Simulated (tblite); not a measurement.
# A workflow on CH7GeNOSn (SMILES [H]/N=[C](\[GeH3])[O][SnH3])

We compute energy and gradient (IPEA1-xTB), then energy and forces (IPEA1-xTB), then energy and forces (IPEA1-xTB) of CH7GeNOSn. The setting varied is the electronic temperature. The job is set up through a Python script.

The calculation is run with tblite 0.8.0.

3 further runs of the same task are left out: 3 set aside as unsound or not needed.

### Step 1. The molecule

The species is CH7GeNOSn (12 atoms), meant as a singlet with charge 0. As SMILES, `[H]/N=[C](\[GeH3])[O][SnH3]`. Geometry: a rough force-field guess. This is one conformer, not always the lowest.

Bond lengths: N1–C2 1.250 Å, C2–Ge3 1.912 Å, C2–O4 1.410 Å, O4–Sn5 2.005 Å, N1–H6 1.077 Å, Ge3–H7 1.610 Å, Ge3–H8 1.517 Å, Ge3–H9 1.562 Å, Sn5–H10 1.760 Å, Sn5–H11 1.716 Å, Sn5–H12 1.736 Å. Some angles: N1–C2–Ge3 120.0°, N1–C2–O4 120.0°, Ge3–C2–O4 119.7°, C2–O4–Sn5 123.6°, C2–N1–H6 124.4°, C2–Ge3–H7 107.9°, C2–Ge3–H8 109.7°, C2–Ge3–H9 111.3°, O4–Sn5–H10 106.1°, O4–Sn5–H11 109.0°.

### Step 2. Energy and gradient at IPEA1-xTB (electronic temperature 50 K) (run 1)

start.xyz

```xyz
12

N     -0.170700     1.294200     0.486000
C     -0.128100     0.045400     0.473800
Ge    -0.409400    -0.936700     2.089700
O      0.261100    -0.635600    -0.697600
Sn     0.490800     0.258700    -2.477800
H     -0.442200     1.885600     1.344200
H      0.969700    -0.930600     2.920500
H     -0.733000    -2.381400     1.758900
H     -1.498700    -0.260500     2.981100
H      1.829700     1.385600    -2.289000
H      0.844800    -0.932900    -3.660800
H     -0.937000     1.153000    -2.894800
```

calc.py

```python
import json
import numpy as np
from tblite.interface import Calculator
from tblite.interface import symbols_to_numbers

symbols = list(map(str, np.loadtxt("start.xyz", skiprows=2, usecols=0, dtype=str, ndmin=1)))
numbers = np.array(symbols_to_numbers(symbols))
positions = np.loadtxt("start.xyz", skiprows=2, usecols=(1, 2, 3), ndmin=2) / 0.52917721

calculator = Calculator("IPEA1-xTB", numbers, positions, charge=0, uhf=0)
calculator.set("temperature", 50 * 3.166811563e-6)  # kB T in hartree
res = calculator.singlepoint()

print(f"total energy: {res.get('energy'):.8f} Eh")
eps = np.atleast_2d(res.get("orbital-energies")) * 27.211386
occ = np.atleast_2d(res.get("orbital-occupations"))
filled = occ.sum(axis=0) if eps.shape[0] == 1 else occ[0]
homo = np.nonzero(filled > 0.5)[0].max()
print("  MO   occupation   energy/eV")
for i in range(max(0, homo - 4), min(eps.shape[1], homo + 5)):
    print(f"{i + 1:4d} {filled[i]:10.4f} {eps[0, i]:12.4f}")
mu = res.get("dipole") * 2.541746
print(f"|mu|: {np.linalg.norm(mu):.4f} D, components " + " ".join(f"{c:.4f}" for c in mu))
q = res.get("charges")
g = res.get("gradient")
print("atom     charge      dE/dx        dE/dy        dE/dz   (Eh/bohr)")
for i, s in enumerate(symbols):
    print(f"{s:<2}{i + 1:<3} {q[i]:9.4f} {g[i, 0]:12.7f} {g[i, 1]:12.7f} {g[i, 2]:12.7f}")
print(f"gradient norm {np.linalg.norm(g):.6f} Eh/bohr")
out = {k: np.asarray(res.get(k)).tolist() for k in ("energy", "gradient", "charges", "dipole", "orbital-energies", "orbital-occupations")}
out.update(symbols=symbols, positions=(positions * 0.529177210903).tolist())
json.dump(out, open("results.json", "w"))
```

Command:

```bash
$ python calc.py
```

What it wrote:

```text
------------------------------------------------------------
  cycle        total energy    energy error   density error
------------------------------------------------------------
      1     -19.09251522459  -1.9238108E+01   4.4354470E-01
      2     -19.16320800958  -7.0692785E-02   3.1819899E-01
      3     -19.40642660843  -2.4321860E-01   2.0101047E-01
      4     -19.54240877721  -1.3598217E-01   4.7328808E-02
      5     -19.55637788050  -1.3969103E-02   1.4697132E-02
      6     -19.55779168341  -1.4138029E-03   3.9036088E-03
      7     -19.55781463926  -2.2955851E-05   2.1023653E-03
      8     -19.55782739835  -1.2759092E-05   7.7209748E-04
      9     -19.55782830280  -9.0444922E-07   1.5573882E-04
     10     -19.55782845307  -1.5027181E-07   1.4176886E-05
------------------------------------------------------------

 total:                                   0.011 sec
total energy: -19.55782845 Eh
  MO   occupation   energy/eV
  11     2.0000     -14.1342
  12     2.0000     -13.8527
  13     2.0000     -13.6809
  14     2.0000     -13.0506
  15     2.0000     -12.2209
  16     0.0000      -7.4478
  17     0.0000      -6.9618
  18     0.0000      -6.4437
  19     0.0000      -5.5201
|mu|: 0.9887 D, components -0.6780 0.4318 -0.5757
atom     charge      dE/dx        dE/dy        dE/dz   (Eh/bohr)
N 1     -0.2570    0.0058179   -0.0560595    0.0034217
C 2      0.2066   -0.0240908    0.0279644    0.0637719
Ge3     -0.3370   -0.0141597    0.0170682   -0.0415172
O 4     -0.2489    0.0277101   -0.0156106   -0.0816209
Sn5      0.1345   -0.0098576   -0.0447738    0.0302837
H 6      0.2052   -0.0091593    0.0377800    0.0271127
H 7      0.0565    0.0395387    0.0010269    0.0210131
H 8      0.0614   -0.0012882   -0.0104350   -0.0078687
H 9      0.0669   -0.0236721    0.0146397    0.0185629
H 10     0.0231    0.0287609    0.0258472    0.0038410
H 11     0.0561    0.0067968   -0.0168745   -0.0263135
H 12     0.0326   -0.0263966    0.0194271   -0.0106868
gradient norm 0.175474 Eh/bohr
```

Run time: 0.21 s. Hardware: 1 thread of Intel Xeon, shared host.

### Step 3. Energy and forces at IPEA1-xTB (run 2)

input.xyz

```xyz
12
start geometry
N     -0.170700     1.294200     0.486000
C     -0.128100     0.045400     0.473800
Ge    -0.409400    -0.936700     2.089700
O      0.261100    -0.635600    -0.697600
Sn     0.490800     0.258700    -2.477800
H     -0.442200     1.885600     1.344200
H      0.969700    -0.930600     2.920500
H     -0.733000    -2.381400     1.758900
H     -1.498700    -0.260500     2.981100
H      1.829700     1.385600    -2.289000
H      0.844800    -0.932900    -3.660800
H     -0.937000     1.153000    -2.894800
```

script.py

```python
import json
import numpy as np
from tblite.interface import Calculator
from tblite.interface import symbols_to_numbers

symbols = list(map(str, np.loadtxt("input.xyz", skiprows=2, usecols=0, dtype=str, ndmin=1)))
numbers = np.array(symbols_to_numbers(symbols))
positions = np.loadtxt("input.xyz", skiprows=2, usecols=(1, 2, 3), ndmin=2) / 0.52917721

calculator = Calculator("IPEA1-xTB", numbers, positions, charge=0, uhf=0)
calculator.set("temperature", 300 * 3.166811563e-6)
result = calculator.singlepoint()

print(f"E(total): {result.get('energy') * 27.211386:.8f} eV")
eps = np.atleast_2d(result.get("orbital-energies")) * 27.211386
occ = np.atleast_2d(result.get("orbital-occupations"))
filled = occ.sum(axis=0) if eps.shape[0] == 1 else occ[0]
homo = np.nonzero(filled > 0.5)[0].max()
print("  MO   occupation   energy/eV")
for i in range(max(0, homo - 4), min(eps.shape[1], homo + 5)):
    print(f"{i + 1:4d} {filled[i]:10.4f} {eps[0, i]:12.4f}")
mu = result.get("dipole") * 2.541746
print(f"dipole: {np.linalg.norm(mu):.4f} D, components " + " ".join(f"{c:.4f}" for c in mu))
q = result.get("charges")
g = result.get("gradient")
print("atom     charge      dE/dx        dE/dy        dE/dz   (Eh/bohr)")
for i, s in enumerate(symbols):
    print(f"{s:<2}{i + 1:<3} {q[i]:9.4f} {g[i, 0]:12.7f} {g[i, 1]:12.7f} {g[i, 2]:12.7f}")
print(f"gradient norm {np.linalg.norm(g):.6f} Eh/bohr")
out = {k: np.asarray(result.get(k)).tolist() for k in ("energy", "gradient", "charges", "dipole", "orbital-energies", "orbital-occupations")}
out.update(symbols=symbols, positions=(positions * 0.529177210903).tolist())
json.dump(out, open("results.json", "w"))
```

Command:

```bash
$ python script.py
```

What it wrote:

```text
------------------------------------------------------------
  cycle        total energy    energy error   density error
------------------------------------------------------------
      1     -19.09251522459  -1.9238108E+01   4.4354470E-01
      2     -19.16320800958  -7.0692785E-02   3.1819899E-01
      3     -19.40642660843  -2.4321860E-01   2.0101047E-01
      4     -19.54240877721  -1.3598217E-01   4.7328808E-02
      5     -19.55637788050  -1.3969103E-02   1.4697132E-02
      6     -19.55779168341  -1.4138029E-03   3.9036088E-03
      7     -19.55781463926  -2.2955851E-05   2.1023653E-03
      8     -19.55782739835  -1.2759092E-05   7.7209748E-04
      9     -19.55782830280  -9.0444922E-07   1.5573882E-04
     10     -19.55782845307  -1.5027181E-07   1.4176886E-05
------------------------------------------------------------

 total:                                   0.014 sec
E(total): -532.19561936 eV
  MO   occupation   energy/eV
  11     2.0000     -14.1342
  12     2.0000     -13.8527
  13     2.0000     -13.6809
  14     2.0000     -13.0506
  15     2.0000     -12.2209
  16     0.0000      -7.4478
  17     0.0000      -6.9618
  18     0.0000      -6.4437
  19     0.0000      -5.5201
dipole: 0.9887 D, components -0.6780 0.4318 -0.5757
atom     charge      dE/dx        dE/dy        dE/dz   (Eh/bohr)
N 1     -0.2570    0.0058179   -0.0560595    0.0034217
C 2      0.2066   -0.0240908    0.0279644    0.0637719
Ge3     -0.3370   -0.0141597    0.0170682   -0.0415172
O 4     -0.2489    0.0277101   -0.0156106   -0.0816209
Sn5      0.1345   -0.0098576   -0.0447738    0.0302837
H 6      0.2052   -0.0091593    0.0377800    0.0271127
H 7      0.0565    0.0395387    0.0010269    0.0210131
H 8      0.0614   -0.0012882   -0.0104350   -0.0078687
H 9      0.0669   -0.0236721    0.0146397    0.0185629
H 10     0.0231    0.0287609    0.0258472    0.0038410
H 11     0.0561    0.0067968   -0.0168745   -0.0263135
H 12     0.0326   -0.0263966    0.0194271   -0.0106868
gradient norm 0.175474 Eh/bohr
```

Run time: 0.23 s. Hardware: 1 thread of Intel Xeon, shared host.

### Step 4. Energy and forces at IPEA1-xTB (electronic temperature 1000 K) (run 3)

input.xyz is that of step 3.

job.py

```python
# IPEA1-xTB energy and gradient
import json
import numpy as np
from tblite.interface import Calculator
from tblite.interface import symbols_to_numbers

symbols = list(map(str, np.loadtxt("input.xyz", skiprows=2, usecols=0, dtype=str, ndmin=1)))
numbers = np.array(symbols_to_numbers(symbols))
positions = np.loadtxt("input.xyz", skiprows=2, usecols=(1, 2, 3), ndmin=2) / 0.5291772

calculator = Calculator("IPEA1-xTB", numbers, positions, charge=0, uhf=0)
calculator.set("temperature", 1000 * 3.166811563e-6)  # kelvin to hartree
res = calculator.singlepoint()

print(f"Total energy: {res.get('energy'):.8f} Eh")
eps = np.atleast_2d(res.get("orbital-energies")) * 27.211386
occ = np.atleast_2d(res.get("orbital-occupations"))
filled = occ.sum(axis=0) if eps.shape[0] == 1 else occ[0]
homo = np.nonzero(filled > 0.5)[0].max()
print("  MO   occupation   energy/eV")
for i in range(max(0, homo - 4), min(eps.shape[1], homo + 5)):
    print(f"{i + 1:4d} {filled[i]:10.4f} {eps[0, i]:12.4f}")
mu = res.get("dipole") * 2.541746
print(f"Dipole moment: {np.linalg.norm(mu):.4f} D, components " + " ".join(f"{c:.4f}" for c in mu))
q = res.get("charges")
g = res.get("gradient")
print("atom     charge      dE/dx        dE/dy        dE/dz   (Eh/bohr)")
for i, s in enumerate(symbols):
    print(f"{s:<2}{i + 1:<3} {q[i]:9.4f} {g[i, 0]:12.7f} {g[i, 1]:12.7f} {g[i, 2]:12.7f}")
print(f"gradient norm {np.linalg.norm(g):.6f} Eh/bohr")
out = {k: np.asarray(res.get(k)).tolist() for k in ("energy", "gradient", "charges", "dipole", "orbital-energies", "orbital-occupations")}
out.update(symbols=symbols, positions=(positions * 0.529177210903).tolist())
json.dump(out, open("results.json", "w"))
```

Command:

```bash
$ python job.py
```

What it wrote:

```text
------------------------------------------------------------
  cycle        total energy    energy error   density error
------------------------------------------------------------
      1     -19.09251518318  -1.9238108E+01   4.4354469E-01
      2     -19.16320793275  -7.0692750E-02   3.1819901E-01
      3     -19.40642658183  -2.4321865E-01   2.0101047E-01
      4     -19.54240875847  -1.3598218E-01   4.7328813E-02
      5     -19.55637786473  -1.3969106E-02   1.4697133E-02
      6     -19.55779166792  -1.4138032E-03   3.9036091E-03
      7     -19.55781462378  -2.2955858E-05   2.1023655E-03
      8     -19.55782738287  -1.2759094E-05   7.7209756E-04
      9     -19.55782828732  -9.0444961E-07   1.5573883E-04
     10     -19.55782843760  -1.5027183E-07   1.4176889E-05
------------------------------------------------------------

 total:                                   0.008 sec
Total energy: -19.55782844 Eh
  MO   occupation   energy/eV
  11     2.0000     -14.1342
  12     2.0000     -13.8527
  13     2.0000     -13.6809
  14     2.0000     -13.0506
  15     2.0000     -12.2209
  16     0.0000      -7.4478
  17     0.0000      -6.9618
  18     0.0000      -6.4437
  19     0.0000      -5.5201
Dipole moment: 0.9887 D, components -0.6780 0.4318 -0.5757
atom     charge      dE/dx        dE/dy        dE/dz   (Eh/bohr)
N 1     -0.2570    0.0058179   -0.0560595    0.0034217
C 2      0.2066   -0.0240908    0.0279643    0.0637719
Ge3     -0.3370   -0.0141597    0.0170682   -0.0415172
O 4     -0.2489    0.0277101   -0.0156106   -0.0816209
Sn5      0.1345   -0.0098576   -0.0447738    0.0302837
H 6      0.2052   -0.0091593    0.0377800    0.0271127
H 7      0.0565    0.0395387    0.0010269    0.0210131
H 8      0.0614   -0.0012882   -0.0104351   -0.0078687
H 9      0.0669   -0.0236721    0.0146397    0.0185629
H 10     0.0231    0.0287609    0.0258472    0.0038410
H 11     0.0561    0.0067968   -0.0168745   -0.0263135
H 12     0.0326   -0.0263966    0.0194271   -0.0106868
gradient norm 0.175474 Eh/bohr
```

Run time: 0.15 s. Hardware: 1 thread of Intel Xeon, shared host.

### Step 5. Outcome

```
                                  quantity         value
            run 1, IPEA1-xTB: total energy  -19.55783 Eh
           run 1, IPEA1-xTB: dipole moment        0.99 D
             run 1, IPEA1-xTB: HOMO energy     -12.22 eV
             run 1, IPEA1-xTB: LUMO energy      -7.45 eV
           run 1, IPEA1-xTB: HOMO–LUMO gap       4.77 eV
run 1, IPEA1-xTB: largest force on an atom    4.504 eV/Å
```

The largest force (run 1, IPEA1-xTB) is 4.50 eV/Å: the shape isn't a stationary point for this species at this level. The largest force (run 3, IPEA1-xTB) is 4.50 eV/Å: the shape isn't a stationary point for this species at this level. The largest force (run 2, IPEA1-xTB) is 4.50 eV/Å: the shape isn't a stationary point for this species at this level. Mulliken charges (run 2, IPEA1-xTB) run from -0.34 on Ge3 to +0.21 on C2.
